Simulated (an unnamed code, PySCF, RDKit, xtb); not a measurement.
# CHB2FO: from the formula to a structure

Given the formula CHB2FO and nothing else, which arrangement of the atoms is the most stable in the gas at 400 K, and what are its properties?

Plan: many cheap relaxations first (GFN2-xTB), then density-functional screening, relaxation at r2SCAN-D4/def2-SVP, vibrations and a final energy. The numbers are computed, not measured.

7 further runs of the same task are left out: 7 set aside as unsound or not needed.

**1. Drawing up candidates**

All bonding patterns within simple valence rules are listed by program: one Lewis structure each, at most two rings and one unusual centre or charged pair. O–O, O–halogen and N–halogen bonds and N–N–N chains are not drawn. That gives 123 candidates, of which 2 could not be built in three dimensions.

c018 O=[BH-]/[C+]=B\F; c026 O[B-]1=[C+]B1F; c032 [B]/C(F)=B/O (triplet); c035 F[B@-]12B[C+]1O2; c037 B#CB(O)F; c042 O=[B-]=[C+]BF; c048 F[C+]1B2O[B@@H-]21; c053 O=C1[B+][B@@H-]1F; c063 [B+]=[B-]1O[C@@H]1F; c086 [B+]=[B-]=C(O)F; c103 [B]C(=O)BF; c119 F[B@@H-]1C2=B[O+]12; c132 FC1=BBO1; c133 [B]/C(O)=B/F; c134 FB1B2O[C@H]12; c142 F/[C+]=[B-]1\BO1; c164 [B]/C(O)=B\F (triplet); c168 F[C@@H]1B=BO1; c171 [CH+]=[B-]1OB1F; c172 F[B@-]12B=C1[OH+]2; c175 F/C=[b-]1\[b+]o1; c196 FC1=BOB1; c201 [CH+]=[B-](F)B=O; c219 OB=C=BF; c242 B=BO[C]F (triplet); c246 F[B@-]12[CH+]B1O2; c251 O=B/B=C\F; c253 O[B@-]1(F)B=[C+]1; c270 O=B/C=B/F; c274 O=B/B=C/F; c279 FC1=[B-]2[OH+]B21; c289 O=B/[BH-]=[C+]/F; c290 [B]O/C=B/F (triplet); c319 FB1[B@@H-]2O[C+]12; c330 [CH]O/B=B\F; c331 FB1C=BO1; c334 [B+]=[BH-]C(=O)F; c335 O[B+][B-]#CF; c337 O=[BH-]/[C+]=B/F; c338 B#[B-]/[O+]=C\F; and 81 more.

Candidates are built by distance geometry, with a force field where one applies, in up to four conformers (letters a to d). 6 starts with atoms placed at random are added, to find patterns that the rules miss.

**2. Cheap relaxation of all starts**

All 169 starts are relaxed the same way. One of them, c227 (atoms placed at random), in full:

File start.xyz:

```xyz
6
c227
C      0.171830    -0.430770     1.022250
B     -0.133170    -1.039260    -0.409540
B     -0.421070     0.955860    -0.252430
F      0.997540     0.127600     0.404700
O      0.229080    -1.671170     0.882230
H      1.898620     0.108710     0.685480
```

Run with:

```sh
$ xtb start.xyz --gfn 2 --opt
```

Log (excerpt; [...] marks lines left out):

```text
* xtb version 6.7.1
[...]
          :  # basis functions                  21          :
[...]
          :  # electrons                        24          :
[...]
          :  Hamiltonian                  GFN2-xTB          :
[...]
          :  net charge                          0          :
          :  unpaired electrons                  0          :
[...]
   *** convergence criteria satisfied after 18 iterations ***
[...]
   *** GEOMETRY OPTIMIZATION CONVERGED AFTER 55 ITERATIONS ***
[...]
   *** convergence criteria satisfied after 3 iterations ***
[...]
         ::                     SUMMARY                     ::
         :::::::::::::::::::::::::::::::::::::::::::::::::::::
         :: total energy             -13.665282386420 Eh    ::
         :: gradient norm              0.000530631544 Eh/a0 ::
         :: HOMO-LUMO gap              1.493785039428 eV    ::
         ::.................................................::
         :: SCC energy               -13.767859493609 Eh    ::
         :: -> isotropic ES            0.061767493325 Eh    ::
         :: -> anisotropic ES         -0.003833431856 Eh    ::
         :: -> anisotropic XC         -0.006725999077 Eh    ::
         :: -> dispersion             -0.002256266787 Eh    ::
         :: repulsion energy           0.102577107189 Eh    ::
         :: add. restraining           0.000000000000 Eh    ::
         :: total charge               0.000000000000 e     ::
         :::::::::::::::::::::::::::::::::::::::::::::::::::::
[...]
        12        2.0000           -0.3952571             -10.7555 (HOMO)
        13                         -0.3403615              -9.2617 (LUMO)
[...]
          | TOTAL ENERGY              -13.665282386420 Eh   |
          | GRADIENT NORM               0.000530631544 Eh/α |
          | HOMO-LUMO GAP               1.493785039428 eV   |
           -------------------------------------------------
[...]
```

**3. Distinct minima at GFN2-xTB**

168 of the 169 relaxations converged; 83 ended on a minimum already found. 85 distinct structures remain, the lowest 22 here:

```
label  start          SMILES after     spin  energy (kcal/mol)           note
c509a  drawn             O=B/C=B\F  singlet                0.0  bonds changed
c026a  drawn               OB=C=BF  singlet               25.5  bonds changed
c219a  drawn               OB=C=BF  singlet               25.9               
c422a  drawn             B=C(F)B=O  singlet               42.9  bonds changed
c435b  drawn            F/B=C1\BO1  singlet               44.5  bonds changed
c471a  drawn       B=[O+]/[C-]=B/F  singlet               45.3               
c175a  drawn             O=B/B=C/F  singlet               47.6  bonds changed
c883a  drawn              B=C1OB1F  singlet               47.9  bonds changed
c809a  drawn       C#[B-]/[O+]=B\F  singlet               51.7               
c344a  drawn        O=C=[BH-][B+]F  singlet               51.9  bonds changed
c876a  drawn        O=C=[BH-][B+]F  singlet               51.9  bonds changed
c520a  drawn        O=C=[BH-][B+]F  singlet               52.0               
c844a  drawn        O=C=[BH-][B+]F  singlet               52.0  bonds changed
c103a  drawn        O=C=[BH-][B+]F  singlet               52.1  bonds changed
c987a  drawn       FB1[C+]=[BH-]O1  singlet               53.1               
c171a  drawn       [CH+]=[B-]1OB1F  singlet               58.7               
c907a  drawn       B=[C-]/[O+]=B/F  singlet               59.2               
c385a  drawn         B=[O+][B-]#CF  singlet               61.8               
c721a  drawn  [O][B]1[CH][B]1[F] ‡  singlet               65.3  bonds changed
c053a  drawn               O=C=BBF  singlet               66.0  bonds changed
c580a  drawn              FB1B=CO1  singlet               68.9  bonds changed
c849b  drawn            [B]O/C=B/F  singlet               74.1
```

‡ marks the bonded skeleton alone, with all bonds drawn single: no Lewis structure was assigned that passes a check against the bond lengths.

GFN2-xTB has no spin polarisation, so it can't rank spin states and is rough for open shells.

**4. Single points on the low minima**

A choice of the minima (the low ones first, few conformers of a pattern, up to a cap) and the lowest that fell apart get a single point at r2SCAN-D4/def2-SVP on the tight-binding geometry, and one at HF/STO-3G for comparison. The lowest singlets are also tried as triplets at the same geometry (label ending in t). The first, c509a:

File input.yaml:

```yaml
crystal:
  periodic: [false, false, false]
  atoms:
    - symbol: C
      position_ang: [-1.829597, -0.508715, 1.140227]
    - symbol: B
      position_ang: [-3.216890, 0.089678, 1.208572]
    - symbol: B
      position_ang: [-1.185492, -1.061441, 2.238498]
    - symbol: F
      position_ang: [-0.646285, -1.555727, 3.289781]
    - symbol: O
      position_ang: [-4.311909, 0.562986, 1.260391]
    - symbol: H
      position_ang: [-1.385200, -0.467138, 0.158374]
basis:
  gaussian: {orbitals: def2-SVP}
hamiltonian: {xc: r2scan, dispersion: d4}
scf: {lower_state_search: off}
output: {orbitals: {seedname: orbitals}}
```

Run with:

```sh
$ dft run input.yaml --threads 2 --pin off --max-ram 4350MiB --events-out events.jsonl --progress --plain --runs-dir runs
```

Log (excerpt; [...] marks lines left out):

```text
Warning: RAYON_NUM_THREADS=2 ignored (pool sized by the plan → 2); use --threads N
Functional definition: r2SCAN
  name "r2SCAN"
[...]
815 factors; their error is unknown
[...]
mean field -7162.00168385 eV, -263.1987073026 hartree, gradient 2.0e-6 eV, S^2 0.000000; 0 other end points of the search recorded, 0 dependent functions left out
reference -7162.00169259 eV, -263.1987076236 hartree; 17, 17 occupied and 58, 58 virtual orbitals, 815 factors
Total energy: -7162.02706962 eV, -263.1996402122 hartree
Checks for a lower state left out: stability, starts, cluster_reference, orbital_swaps, neighbouring_geometries, increment
```

Wall time 1 s (2 threads of Intel Xeon Platinum 8259CL at 2.50GHz (Skylake/Cascade Lake), shared host).

Relative energies in kcal/mol, each column from its lowest structure that stays in one piece:

```
 label       SMILES     spin  GFN2-xTB  HF/STO-3G  r2SCAN-D4/def2-SVP
 c509a    O=B/C=B\F  singlet       0.0        0.0                 0.0
 c026a      OB=C=BF  singlet      25.5       42.7                21.1
 c219a      OB=C=BF  singlet      25.9       43.1                21.5
 c422a    B=C(F)B=O  singlet      42.9       59.1                70.6
c509at    O=B/C=B\F  triplet         –          –                84.5
c026at      OB=C=BF  triplet         –          –               107.0
  c227  B1=C2OB12.F  singlet     184.0      278.7               224.2
```

**5. Patterns that tight binding lost**

Some ordinary bonding patterns rearranged or fell apart under GFN2-xTB. Their starts are relaxed at r2SCAN-D4/def2-SVP instead (label ending in r). The first, c196ar:

File input.yaml:

```yaml
crystal:
  periodic: [false, false, false]
  atoms:
    - {symbol: C, position_ang: [-2.480120, -0.924829, 2.127353]}
    - {symbol: B, position_ang: [-1.364253, -0.326704, 2.762180]}
    - {symbol: B, position_ang: [-2.056952, -0.238308, 0.791337]}
    - {symbol: F, position_ang: [-3.448159, -1.706949, 2.514713]}
    - {symbol: O, position_ang: [-0.839154, 0.360757, 1.466656]}
    - {symbol: H, position_ang: [-2.473368, -0.185180, -0.305620]}
basis:
  gaussian: {orbitals: def2-SVP}
hamiltonian: {xc: r2scan, dispersion: d4}
output: {orbitals: {seedname: orbitals}}
relax: {f_tol: 0.01}
scf: {lower_state_search: off}
```

Run with:

```sh
$ dft run input.yaml --threads 2 --pin off --max-ram 4350MiB --events-out events.jsonl --progress --plain --runs-dir runs
```

Log (excerpt; [...] marks lines left out):

```text
Warning: RAYON_NUM_THREADS=2 ignored (pool sized by the plan → 2); use --threads N
[...]
[... 2 set-up lines as earlier in the session ...]
[...]
815 factors; their error is unknown
[...]
mean field -7156.60504215 eV, -263.0003843781 hartree, gradient 1.8e-6 eV, S^2 0.000000; 0 other end points of the search recorded, 0 dependent functions left out
[...]
reference -7156.60505027 eV, -263.0003846762 hartree; 17, 17 occupied and 58, 58 virtual orbitals, 815 factors
[...]
Atom 2 at    -2.078781    -0.295369     0.925357 Å, force    -0.005536    -0.003922     0.000158 eV/Å
Atom 3 at    -3.527935    -1.768543     2.579997 Å, force    -0.002773    -0.001396    -0.001217 eV/Å
Atom 4 at    -0.775312     0.427196     1.482972 Å, force     0.009014     0.008967    -0.007993 eV/Å
Atom 5 at    -2.353408    -0.142948    -0.226021 Å, force     0.000504     0.000365    -0.000492 eV/Å
Dipole moment:     0.045534     0.012386     0.063705 e Å
Checks for a lower state left out: stability, starts, cluster_reference, orbital_swaps, neighbouring_geometries, increment
```

It took 19 s on 2 threads of Intel Xeon Platinum 8259CL at 2.50GHz (Skylake/Cascade Lake), shared host.

Energies at r2SCAN-D4/def2-SVP after that relaxation, from the lowest structure of the screen (which was not relaxed at this level):

```
 label              SMILES     spin  energy (kcal/mol)
c196ar  F[C+]1B2O[B@@H-]21  singlet               76.6
```

[end of part 1 of 3]
